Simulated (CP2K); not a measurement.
# A workflow on ScCl3 (SMILES [Cl][Sc]([Cl])[Cl]), part 2 of 4

CP2K 2026.2. The steps go on from the part before.

**5. Energy and forces at GFN2-xTB (run 4)**

calc.inp reads:

```
&GLOBAL
  PROJECT_NAME calc
  RUN_TYPE ENERGY_FORCE
  PRINT_LEVEL MEDIUM
&END GLOBAL

&FORCE_EVAL
  METHOD QS
  &DFT
    CHARGE 0
    MULTIPLICITY 1
    &QS
      METHOD XTB
      EPS_DEFAULT 1.0E-10
      &XTB
        GFN_TYPE TBLITE
        &TBLITE
          METHOD GFN2
        &END TBLITE
        CHECK_ATOMIC_CHARGES F
      &END XTB
    &END QS
    ! cluster boundary conditions
    &POISSON
      PERIODIC NONE
      POISSON_SOLVER ANALYTIC
    &END POISSON
    &SCF
      SCF_GUESS ATOMIC
      EPS_SCF 1.0E-06
      MAX_SCF 150
      ADDED_MOS 4
      &DIAGONALIZATION
        ALGORITHM STANDARD
      &END DIAGONALIZATION
      &MIXING
        METHOD DIRECT_P_MIXING
        ALPHA 0.4
      &END MIXING
      &SMEAR ON
        METHOD FERMI_DIRAC
        ELECTRONIC_TEMPERATURE [K] 300
      &END SMEAR
    &END SCF
    &PRINT
      &MOMENTS
        PERIODIC F
        REFERENCE COM
        MAX_MOMENT 1
      &END MOMENTS
      &MO ON
        ENERGIES T
        OCCUPATION_NUMBERS T
        NDIGITS 6
        &EACH
          QS_SCF 0
        &END EACH
        ADD_LAST NUMERIC
      &END MO
      &HIRSHFELD OFF
      &END HIRSHFELD
    &END PRINT
  &END DFT
  ! atoms, cell and kinds
  &SUBSYS
    ! vacuum box
    &CELL
      ABC [angstrom] 18 20.9 19.4
      PERIODIC NONE
    &END CELL
    &COORD
      SCALED T
      Cl   0.52820631   0.57536309   0.58721899
      Sc   0.46889464   0.53992911   0.49248807
      Cl   0.55521147   0.38339194   0.41278101
      Cl   0.44478853   0.61660806   0.41418601
    &END COORD
  &END SUBSYS
  ! extra output
  &PRINT
    &FORCES ON
    &END FORCES
  &END PRINT
&END FORCE_EVAL
```

Started as:

```bash
$ OMP_NUM_THREADS=1 cp2k.psmp -i calc.inp > calc.out 2>&1
```

Output:

```text
CP2K| version string:                                       CP2K version 2026.2
 CP2K| Input file name                                                  calc.inp

 GLOBAL| Basis set file name                                           BASIS_SET
 GLOBAL| Potential file name                                           POTENTIAL
 GLOBAL| Coordinate file name                                      __STD_INPUT__
 GLOBAL| Method name                                                        CP2K
 GLOBAL| Project name                                                       calc
 GLOBAL| Run type                                                   ENERGY_FORCE
 GLOBAL| FFT library                                                       FFTW3
 GLOBAL| Diagonalization library                                       ScaLAPACK
 GLOBAL| Global print level                                               MEDIUM
 GLOBAL| Total number of message passing processes                             1
 GLOBAL| Number of threads for this process                                    1
 GLOBAL| CPU model name                          AMD EPYC 9R45 96-Core Processor

 CELL| Volume [angstrom^3]:                                          7298.280000
 CELL| Vector a [angstrom]:      18.000     0.000     0.000   |a| =    18.000000
 CELL| Vector b [angstrom]:       0.000    20.900     0.000   |b| =    20.900000
 CELL| Vector c [angstrom]:       0.000     0.000    19.400   |c| =    19.400000
 CELL| Angle (b,c), alpha [degree]:                                    90.000000
 CELL| Angle (a,c), beta  [degree]:                                    90.000000
 CELL| Angle (a,b), gamma [degree]:                                    90.000000
 CELL| Numerically orthorhombic:                                             YES
 CELL| Periodicity                                                          NONE

 GENERATE|  Preliminary Number of Bonds generated:                             0
 GENERATE|  Achieved consistency in connectivity generation.

                  #####   #####        #     #   #     #       #
                 #     # #     #      #    ##### #     #   # #####  ####
                 #     # #           #       #   ###   #       #   #    #
                 #     #  #####     #        #   #  #  #   #   #   ######
                 #   # #       #   #         #   #   # #   #   #   #
                 #    #  #     #  #          #   #  #  # # #   #    #   #
                  #### #  #####  #           #   ###   ##  #   #     ###

                                   GFN2-xTB
                                 Version 0.0

 xTB| Parameter file                                             xTB1_parameters
 xTB| Basis expansion STO-NG                                                   6
 xTB| Basis expansion STO-NG for Hydrogen                                      4
 xTB| Repulsive pair potential accuracy                               0.1000E-09
 xTB| Repulsive enhancement factor                                      0.000000
 xTB| Halogen interaction potential                                            T
 xTB| Halogen interaction potential cutoff radius                         20.000
 xTB| Nonbonded interactions                                                   F
 xTB| vdW potential type:                                              DFTD3(BJ)
 xTB| D3 Dispersion: Parameter                                         dftd3.dat
 xTB| Huckel constants ks kp kd                        1.850     2.250     2.000
 xTB| Huckel constants ksp k2sh                                  2.080     2.850
 xTB| Mataga-Nishimoto exponent                                            2.000
 xTB| Repulsion potential exponent                                         1.500
 xTB| Coordination number scaling kcn(s) kcn(p) kc     0.006    -0.003    -0.005
 xTB| Electronegativity scaling                                           -0.007
 xTB| Halogen potential scaling kxr kx2                          1.300     0.440
 xTB| SCC mixer:                                                       AUTO
 xTB| tblite accuracy:                                                 1.000E+00
 xTB| tblite SCC mixer damping:                                            0.400
 xTB| tblite SCC mixer iterations:                                           250
 xTB| tblite SCC mixer memory:                                               250
 xTB| tblite SCC mixer solver:                                         GVD
 xTB| tblite SCC mixer omega0:                                         1.000E-02
 xTB| tblite SCC mixer min weight:                                     1.000E+00
 xTB| tblite SCC mixer max weight:                                     1.000E+05
 xTB| tblite SCC mixer weight factor:                                  1.000E-02

 ATOMIC KIND INFORMATION

  1. Atomic kind: Cl                                    Number of atoms:       3

     Orbital Basis Set                                                 Cl_STO-4G

       Number of orbital shell sets:                                           3
       Number of orbital shells:                                               3
       Number of primitive Cartesian functions:                               11
       Number of Cartesian basis functions:                                   10
       Number of spherical basis functions:                                    9
       Norm type:                                                              3

     AE Potential information for                                       Chlorine
       Gaussian exponent of the core charge distribution:               2.040608
       Electronic configuration (s p d ...):                       2   5   0   0

[... 85 lines left out ...]
  Step     Update method      Time    Convergence         Total energy    Change
[... 103 lines left out ...]
   103 TBLite/Diag 0.40E+00    0.0     0.00350153       -14.6678102484 -3.81E-04
   104 TBLite/Diag 0.40E+00    0.0     0.00349211       -14.6680196578 -2.09E-04
   105 TBLite/Diag 0.40E+00    0.0     0.00349232       -14.6680153246  4.33E-06
   106 TBLite/Diag 0.40E+00    0.0     0.00350119       -14.6678477656  1.68E-04
   107 TBLite/Diag 0.40E+00    0.0     0.00351577       -14.6675750833  2.73E-04
   108 TBLite/Diag 0.40E+00    0.0     0.00353302       -14.6672578956  3.17E-04
   109 TBLite/Diag 0.40E+00    0.0     0.00354899       -14.6669729509  2.85E-04
   110 TBLite/Diag 0.40E+00    0.0     0.00355639       -14.6668427652  1.30E-04
   111 TBLite/Diag 0.40E+00    0.0     0.00354223       -14.6670398884 -1.97E-04
   112 TBLite/Diag 0.40E+00    0.0     0.00349508       -14.6676410604 -6.01E-04
   113 TBLite/Diag 0.40E+00    0.0     0.00345667       -14.6680401490 -3.99E-04
   114 TBLite/Diag 0.40E+00    0.0     0.00343497       -14.6682073065 -1.67E-04
   115 TBLite/Diag 0.40E+00    0.0     0.00341609       -14.6683190080 -1.12E-04
   116 TBLite/Diag 0.40E+00    0.0     0.00338943       -14.6684611667 -1.42E-04
   117 TBLite/Diag 0.40E+00    0.0     0.00334915       -14.6686783452 -2.17E-04
   118 TBLite/Diag 0.40E+00    0.0     0.00329517       -14.6689803251 -3.02E-04
   119 TBLite/Diag 0.40E+00    0.0     0.00323232       -14.6693435756 -3.63E-04
   120 TBLite/Diag 0.40E+00    0.0     0.00316750       -14.6697274204 -3.84E-04
   121 TBLite/Diag 0.40E+00    0.0     0.00310714       -14.6700916255 -3.64E-04
   122 TBLite/Diag 0.40E+00    0.0     0.00305576       -14.6704060696 -3.14E-04
   123 TBLite/Diag 0.40E+00    0.0     0.00301571       -14.6706532091 -2.47E-04
   124 TBLite/Diag 0.40E+00    0.0     0.00298753       -14.6708266583 -1.73E-04
   125 TBLite/Diag 0.40E+00    0.0     0.00297058       -14.6709287257 -1.02E-04
   126 TBLite/Diag 0.40E+00    0.0     0.00296352       -14.6709687169 -4.00E-05
   127 TBLite/Diag 0.40E+00    0.0     0.00296458       -14.6709635549  5.16E-06
   128 TBLite/Diag 0.40E+00    0.0     0.00297122       -14.6709431711  2.04E-05
   129 TBLite/Diag 0.40E+00    0.0     0.00297892       -14.6709662219 -2.31E-05
   130 TBLite/Diag 0.40E+00    0.0     0.00297763       -14.6711585817 -1.92E-04
   131 TBLite/Diag 0.40E+00    0.0     0.00294355       -14.6717905345 -6.32E-04
   132 TBLite/Diag 0.40E+00    0.0     0.00695950       -14.6733155165 -1.52E-03
   133 TBLite/Diag 0.40E+00    0.0     0.01269553       -14.6759125525 -2.60E-03
   134 TBLite/Diag 0.40E+00    0.0     0.01630934       -14.6788852690 -2.97E-03
   135 TBLite/Diag 0.40E+00    0.0     0.01638924       -14.6814383669 -2.55E-03
   136 TBLite/Diag 0.40E+00    0.0     0.01428500       -14.6832798938 -1.84E-03
   137 TBLite/Diag 0.40E+00    0.0     0.01173293       -14.6844990599 -1.22E-03
   138 TBLite/Diag 0.40E+00    0.0     0.00974742       -14.6853067129 -8.08E-04
   139 TBLite/Diag 0.40E+00    0.0     0.00877993       -14.6858757957 -5.69E-04
   140 TBLite/Diag 0.40E+00    0.0     0.00850458       -14.6862928732 -4.17E-04
   141 TBLite/Diag 0.40E+00    0.0     0.00801755       -14.6865707755 -2.78E-04
   142 TBLite/Diag 0.40E+00    0.0     0.00654539       -14.6867156815 -1.45E-04
   143 TBLite/Diag 0.40E+00    0.0     0.00442313       -14.6867718355 -5.62E-05
   144 TBLite/Diag 0.40E+00    0.0     0.00253475       -14.6867892385 -1.74E-05
   145 TBLite/Diag 0.40E+00    0.0     0.00134294       -14.6867945507 -5.31E-06
   146 TBLite/Diag 0.40E+00    0.0     0.00097234       -14.6867964891 -1.94E-06
   147 TBLite/Diag 0.40E+00    0.0     0.00063798       -14.6867948829  1.61E-06
   148 TBLite/Diag 0.40E+00    0.0     0.00012407       -14.6867914845  3.40E-06
   149 TBLite/Diag 0.40E+00    0.0     0.00012640       -14.6867879121  3.57E-06
   150 TBLite/Diag 0.40E+00    0.0     0.00005484       -14.6867877051  2.07E-07

  Leaving inner SCF loop after reaching   150 steps.

  Core Hamiltonian energy:                                    -14.77671212499063
  Repulsive potential energy:                                   0.01548778327534
  Electrostatic energy:                                         0.07744850189038
  Self-consistent dispersion energy:                           -0.00298605174825
  Non-self consistent dispersion energy:                        0.00000563629232
  Correction for halogen bonding:                               0.00000000000000
  Electronic entropic energy:                                  -0.00003144978072
  Fermi energy:                                                -0.39051640292048

  Total energy:                                               -14.68678770506157
  Total energy (extrapolated to T->0):                        -14.68677198017121

 *******************************************************************************
 *   ___                                                                       *
 *  /   \                                                                      *
 * [ABORT]                                                                     *
 *  \___/     SCF run NOT converged. To continue the calculation regardless,   *
 *    |             please set the keyword IGNORE_CONVERGENCE_FAILURE.         *
 *  O/|                                                                        *
 * /| |                                                                        *
 * / \                                                            qs_scf.F:702 *
 *******************************************************************************

 ===== Routine Calling Stack =====

            4 scf_env_do_scf
            3 qs_energies
            2 qs_forces
            1 CP2K
```

Run time: 1 s. Hardware: 1 thread of AMD EPYC 9R45 (Zen 5), shared host; peak memory 0.18 GiB.

No converged result was reached.

(Part 2 of 4 ends here.)
